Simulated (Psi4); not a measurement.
# ZrO2 (SMILES [O]=[Zr]=[O]) at r2SCAN/def2-TZVP (core potential), part 2 of 2

Psi4 1.11.

## (3) The distorted shape at the same level

The input, run.py:

```python
import psi4

psi4.set_memory(1600000000)
psi4.set_num_threads(1)
psi4.set_output_file('output.dat', False)

m = psi4.geometry("""
O
Zr 1 2.0256
O 2 1.761356 1 107.92594
units angstrom
symmetry c1
""")

options = {'basis': 'def2-TZVP', 'puream': True, 'e_convergence': 1e-09, 'd_convergence': 1e-08, 'scf_type': 'pk', 'dft_radial_points': 99, 'dft_spherical_points': 590}
psi4.set_options(options)

result, w = psi4.gradient("r2scan", return_wfn=True)
psi4.oeprop(w, "DIPOLE", "WIBERG_LOWDIN_INDICES", "MULLIKEN_CHARGES")
print('gradient / Eh bohr^-1')
print(result.np.round(6))
print(f'energy = {w.energy():.10f} Eh')
```

Started as:

```bash
$ python run.py
```

output.dat:

```text
Psi4 1.11 release

gradient() will perform analytic gradient computation.

   => Loading Basis Set <=

    Name: DEF2-TZVP
    Role: ORBITAL
    Keyword: BASIS

    !!!  WARNING: ECP capability is in beta. Please check occupations closely.  !!!

         ---------------------------------------------------------
                                   SCF
                              RKS Reference
                        1 Threads,   1525 MiB Core
         ---------------------------------------------------------

  ==> Geometry <==

    Molecular point group: c1
    Full point group: Cs

    Geometry (in Angstrom), charge = 0, multiplicity = 1:

       Center              X                  Y                   Z               Mass
    ------------   -----------------  -----------------  -----------------  -----------------
         O           -0.219904028882     1.830939211354     0.000000000000    15.994914619570
         ZR          -0.219904028882    -0.194660788646     0.000000000000    89.904697700000
         O            1.455947215723    -0.736783989306     0.000000000000    15.994914619570

  Running in c1 symmetry.

  Rotational constants: A =      0.59078  B =      0.22122  C =      0.16095 [cm^-1]
  Rotational constants: A =  17711.01441  B =   6632.09322  C =   4825.23022 [MHz]
  Nuclear repulsion =   64.966800626228590

  Charge       = 0
  Multiplicity = 1
  Electrons    = 28
  Nalpha       = 14
  Nbeta        = 14

  ==> Algorithm <==

  SCF Algorithm Type is PK.
  DIIS enabled.
  MOM disabled.
  Fractional occupation disabled.
  Guess Type is SAD.
  Energy threshold   = 1.00e-09
  Density threshold  = 1.00e-08
  Integral threshold = 1.00e-12

  ==> Primary Basis <==

  Basis Set: DEF2-TZVP
    Blend: DEF2-TZVP
    Number of shells: 36
    Number of basis functions: 102
    Number of Cartesian functions: 118
    Spherical Harmonics?: true
    Max angular momentum: 3

  Core potential: DEF2-TZVP
    Number of shells: 4
    Number of ECP primitives: 14
    Number of ECP core electrons: 28
    Max angular momentum: 3

  ==> DFT Potential <==

   => LibXC <=

    Version 7.1.2

   => Composite Functional: R2SCAN <=

    r2SCAN Meta-GGA XC Functional  (0.1021/acs.jpclett.0c02405)

    Deriv               =              1
    GGA                 =           TRUE
    Meta                =           TRUE

    Exchange Hybrid     =          FALSE
    MP2 Hybrid          =          FALSE

   => Exchange Functionals <=

    1.0000   XC_MGGA_X_R2SCAN

   => Correlation Functionals <=

    1.0000   XC_MGGA_C_R2SCAN

   => LibXC Density Thresholds  <==

    XC_MGGA_C_R2SCAN:  1.00E-15
    XC_MGGA_X_R2SCAN:  1.00E-11

   => Molecular Quadrature <=

    Radial Scheme          =       TREUTLER
    Pruning Scheme         =           NONE
    Nuclear Scheme         =       TREUTLER

    Blocking Scheme        =         OCTREE
    BS radius alpha        =              1
    Pruning alpha          =              1
    Radial Points          =             99
    Spherical Points       =            590
    Total Points           =         170000
    Total Blocks           =           1351
    Max Points             =            256
    Max Functions          =             99
    Weights Tolerance      =       1.00E-15

  ==> Integral Setup <==

  Using in-core PK algorithm.
   Calculation information:
      Number of atoms:                   3
      Number of AO shells:              36
      Number of primitives:             60
      Number of atomic orbitals:       118
      Number of basis functions:       102

      Integral cutoff                 1.00e-12
      Number of threads:                 1

  Performing in-core PK
  Using 27599262 doubles for integral storage.
  We computed 200414 shell quartets total.
  Whereas there are 222111 unique shell quartets.

  ==> DiskJK: Disk-Based J/K Matrices <==

    J tasked:                  Yes
    K tasked:                   No
    wK tasked:                  No
    Memory [MiB]:              825
    Schwarz Cutoff:          1E-12

  Cached 25.0% of DFT collocation blocks in 0.235 [GiB].

  Minimum eigenvalue in the overlap matrix is 4.1078427634E-03.
  Reciprocal condition number of the overlap matrix is 9.1883770324E-04.
    Using symmetric orthogonalization.

  ==> Pre-Iterations <==

  SCF Guess: Superposition of Atomic Densities via on-the-fly atomic UHF (no occupation information).

   -------------------------
    Irrep   Nso     Nmo
   -------------------------
     A        102     102
   -------------------------
    Total     102     102
   -------------------------

  ==> Iterations <==

                        Total Energy        Delta E     RMS |[F,P]|

   @RKS iter SAD:  -196.72223008642061   -1.96722e+02   0.00000e+00
   @RKS iter   1:  -196.57991619080340    1.42314e-01   1.47281e-02 ADIIS/DIIS
   @RKS iter   2:  -179.18969087606584    1.73902e+01   4.62225e-02 ADIIS/DIIS
   @RKS iter   3:  -197.16737994637472   -1.79777e+01   9.99589e-03 ADIIS/DIIS
   @RKS iter   4:  -197.40990723642201   -2.42527e-01   5.49278e-03 ADIIS/DIIS
   @RKS iter   5:  -197.29472386377466    1.15183e-01   7.42332e-03 ADIIS/DIIS
   @RKS iter   6:  -197.47317612680504   -1.78452e-01   3.86027e-03 ADIIS/DIIS
   @RKS iter   7:  -197.53824413354064   -6.50680e-02   3.84137e-04 ADIIS/DIIS
   @RKS iter   8:  -197.53881167390838   -5.67540e-04   1.16900e-04 ADIIS/DIIS
   @RKS iter   9:  -197.53887062920347   -5.89553e-05   2.85161e-05 DIIS
   @RKS iter  10:  -197.53887398790346   -3.35870e-06   7.30489e-06 DIIS
   @RKS iter  11:  -197.53887423078163   -2.42878e-07   2.15555e-06 DIIS
   @RKS iter  12:  -197.53887425406626   -2.32846e-08   3.52105e-07 DIIS
   @RKS iter  13:  -197.53887425453320   -4.66940e-10   1.32140e-07 DIIS
   @RKS iter  14:  -197.53887425461642   -8.32188e-11   1.24367e-08 DIIS
   @RKS iter  15:  -197.53887425461721   -7.95808e-13   3.52800e-09 DIIS
  Energy and wave function converged.

  ==> Post-Iterations <==

   Electrons on quadrature grid:
      Ntotal   =   28.0000000855 ; deviation = 8.550e-08

    Orbital Energies [Eh]
    ---------------------

    Doubly Occupied:

       1A    -18.915646     2A    -18.882488     3A     -2.080971
       4A     -1.250680     5A     -1.236578     6A     -1.223514
       7A     -0.801620     8A     -0.763039     9A     -0.285330
      10A     -0.283682    11A     -0.281171    12A     -0.226547
      13A     -0.216971    14A     -0.192340

    Virtual:

      15A     -0.129690    16A     -0.094903    17A     -0.091409
      18A     -0.035006    19A     -0.020044    20A      0.011624
      21A      0.022521    22A      0.053787    23A      0.061758
      24A      0.091500    25A      0.131681    26A      0.155771
      27A      0.160442    28A      0.162963    29A      0.170388
      30A      0.190095    31A      0.225238    32A      0.247823
      33A      0.543274    34A      0.571786    35A      0.589828
      36A      0.599489    37A      0.604702    38A      0.658030
      39A      0.779260    40A      0.790012    41A      0.805016
      42A      0.809149    43A      0.813402    44A      0.819326
      45A      0.832633    46A      0.855383    47A      0.885841
      48A      0.892441    49A      0.932359    50A      0.933634
      51A      0.948462    52A      0.949557    53A      0.972517
      54A      1.030254    55A      1.264732    56A      1.542891
      57A      1.543857    58A      1.563090    59A      1.600158
      60A      1.620654    61A      1.844357    62A      1.902432
      63A      1.959175    64A      1.989365    65A      2.216892
      66A      2.246969    67A      2.728736    68A      2.728905
      69A      2.744714    70A      2.782732    71A      2.968403
      72A      3.040219    73A      3.242829    74A      3.465708
      75A      5.253247    76A      5.254070    77A      5.254739
      78A      5.255127    79A      5.282891    80A      5.296714
      81A      5.301074    82A      5.316450    83A      5.317212
      84A      5.319610    85A      5.322462    86A      5.346397
      87A      5.382876    88A      5.389319    89A      6.332344
      90A      6.338925    91A      6.372687    92A      6.374706
      93A      6.509665    94A      6.532924    95A      6.579001
      96A      6.613563    97A      6.804536    98A      6.845613
      99A     20.420599   100A     43.358719   101A     43.464836
     102A     72.611873

    Final Occupation by Irrep:
              A
    DOCC [    14 ]
    NA   [    14 ]
    NB   [    14 ]

  @RKS Final Energy:  -197.53887425461721

   => Energetics <=

    Nuclear Repulsion Energy =             64.9668006262285900
    One-Electron Energy =                -416.8628247229519275
    Two-Electron Energy =                 177.3638332578867676
    DFT Exchange-Correlation Energy =     -23.0066834157806319
    Empirical Dispersion Energy =           0.0000000000000000
    VV10 Nonlocal Energy =                  0.0000000000000000
    Total Energy =                       -197.5388742546172125

Computation Completed

Properties will be evaluated at   0.000000,   0.000000,   0.000000 [a0]

Properties computed using the SCF density matrix

 Multipole Moments:

 ------------------------------------------------------------------------------------
     Multipole            Electronic (a.u.)      Nuclear  (a.u.)        Total (a.u.)
 ------------------------------------------------------------------------------------

 L = 1.  Multiply by 2.5417464519 to convert [e a0] to [Debye]
 Dipole X            :        -15.9731951           13.6995642           -2.2736310
 Dipole Y            :        -14.5214938           12.1269627           -2.3945311
 Dipole Z            :         -0.0000000            0.0000000           -0.0000000
 Magnitude           :                                                    3.3019959

 ------------------------------------------------------------------------------------

	total time  =         46 seconds =       0.77 minutes

         ------------------------------------------------------------
                                   SCF GRAD
         ------------------------------------------------------------

  ==> Geometry <==

    Molecular point group: c1
    Full point group: Cs

    Geometry (in Angstrom), charge = 0, multiplicity = 1:

       Center              X                  Y                   Z               Mass
    ------------   -----------------  -----------------  -----------------  -----------------
         O           -0.219904028882     1.830939211354     0.000000000000    15.994914619570
         ZR          -0.219904028882    -0.194660788646     0.000000000000    89.904697700000
         O            1.455947215723    -0.736783989306     0.000000000000    15.994914619570

  Nuclear repulsion =   64.966800626228590

  ==> Basis Set <==

  Basis Set: DEF2-TZVP
    Blend: DEF2-TZVP
    Number of shells: 36
    Number of basis functions: 102
    Number of Cartesian functions: 118
    Spherical Harmonics?: true
    Max angular momentum: 3

  Core potential: DEF2-TZVP
    Number of shells: 4
    Number of ECP primitives: 14
    Number of ECP core electrons: 28
    Max angular momentum: 3

  ==> DirectJKGrad: Integral-Direct SCF Gradients <==

    Gradient:                    1
    J tasked:                  Yes
    K tasked:                   No
    wK tasked:                  No
    Integrals threads:           1
    Schwarz Cutoff:          1E-12

  ==> DFT Potential <==

   => LibXC <=

    Version 7.1.2

   => Composite Functional: R2SCAN <=

    r2SCAN Meta-GGA XC Functional  (0.1021/acs.jpclett.0c02405)

    Deriv               =              1
    GGA                 =           TRUE
    Meta                =           TRUE

    Exchange Hybrid     =          FALSE
    MP2 Hybrid          =          FALSE

   => Exchange Functionals <=

    1.0000   XC_MGGA_X_R2SCAN

   => Correlation Functionals <=

    1.0000   XC_MGGA_C_R2SCAN

   => LibXC Density Thresholds  <==

    XC_MGGA_C_R2SCAN:  1.00E-15
    XC_MGGA_X_R2SCAN:  1.00E-11

   => Molecular Quadrature <=

    Radial Scheme          =       TREUTLER
    Pruning Scheme         =           NONE
    Nuclear Scheme         =       TREUTLER

    Blocking Scheme        =         OCTREE
    BS radius alpha        =              1
    Pruning alpha          =              1
    Radial Points          =             99
    Spherical Points       =            590
    Total Points           =         170000
    Total Blocks           =           1351
    Max Points             =            256
    Max Functions          =             99
    Weights Tolerance      =       1.00E-15

  -Total Gradient:
     Atom            X                  Y                   Z
    ------   -----------------  -----------------  -----------------
       1        0.002063980038     0.111008541239     0.000000000007
       2       -0.011413331019    -0.110516298491    -0.000000000026
       3        0.009282770356    -0.000522231507     0.000000000019

	total time  =         16 seconds =       0.27 minutes

Properties will be evaluated at   0.000000,   0.000000,   0.000000 [a0]
OEProp: No title given, name of density matrix used for the following properties is 'SCF density'

 Multipole Moments:

 ------------------------------------------------------------------------------------
     Multipole            Electronic (a.u.)      Nuclear  (a.u.)        Total (a.u.)
 ------------------------------------------------------------------------------------

 L = 1.  Multiply by 2.5417464519 to convert [e a0] to [Debye]
 Dipole X            :        -15.9731951           13.6995642           -2.2736310
 Dipole Y            :        -14.5214938           12.1269627           -2.3945311
 Dipole Z            :         -0.0000000            0.0000000           -0.0000000
 Magnitude           :                                                    3.3019959

 ------------------------------------------------------------------------------------
  Mulliken Charges: (a.u.)
   Center  Symbol    Alpha    Beta     Spin     Total
       1     O     4.33013  4.33013  0.00000 -0.66027
       2    ZR     5.37190  5.37190  0.00000  1.25621
       3     O     4.29797  4.29797  0.00000 -0.59594

   Total alpha = 14.00000, Total beta = 14.00000, Total charge =  0.00000

  Wiberg Bond Indices using Orthogonal Lowdin Orbitals:

  Irrep: 1 Size: 3 x 3

                 1                   2                   3

    1     0.00000000000000     2.43491807267362     0.09273445973853
    2     2.43491807267362     0.00000000000000     2.82818354433862
    3     0.09273445973853     2.82818354433862     0.00000000000000

  Atomic Valences:

 #  #
 Irrep: 1
      1:    2.527652532412152
      2:    5.263101617012238
      3:    2.920918004077144
```

Standard output:

```text
gradient / Eh bohr^-1
[[ 0.002064  0.111009  0.      ]
 [-0.011413 -0.110516 -0.      ]
 [ 0.009283 -0.000522  0.      ]]
energy = -197.5388742546 Eh
```

Wall time 65 s (1 thread of Intel Xeon Platinum 8259CL at 2.50GHz (Skylake/Cascade Lake), shared host); peak memory 0.67 GiB.

## (4) Outcome

The summary covers parts 1 to 2.

Level: r2SCAN/def2-TZVP (core potential).

| quantity | value |
| --- | --- |
| first shape: total energy | -197.57101 Eh |
| first shape: dipole moment | 7.75 D |
| first shape: HOMO energy | -5.52 eV |
| first shape: LUMO energy | -3.10 eV |
| first shape: HOMO–LUMO gap | 2.42 eV |
| first shape: largest force on an atom | 0.775 eV/Å |
| distorted shape: total energy | -197.53887 Eh |
| distorted shape: dipole moment | 8.39 D |
| distorted shape: HOMO energy | -5.23 eV |
| distorted shape: LUMO energy | -3.53 eV |
| distorted shape: HOMO–LUMO gap | 1.70 eV |
| distorted shape: largest force on an atom | 5.713 eV/Å |
| energy change with the O1–Zr2 bond stretched from 1.761 to 2.026 Å | 0.874 eV |

What this shows: With the O1–Zr2 bond stretched from 1.761 to 2.026 Å the energy rises by 0.87 eV (84.4 kJ/mol). The first shape isn't relaxed at this level, so the change isn't measured from a minimum. The largest force (first shape) is 0.77 eV/Å: the shape isn't a stationary point for this species at this level.
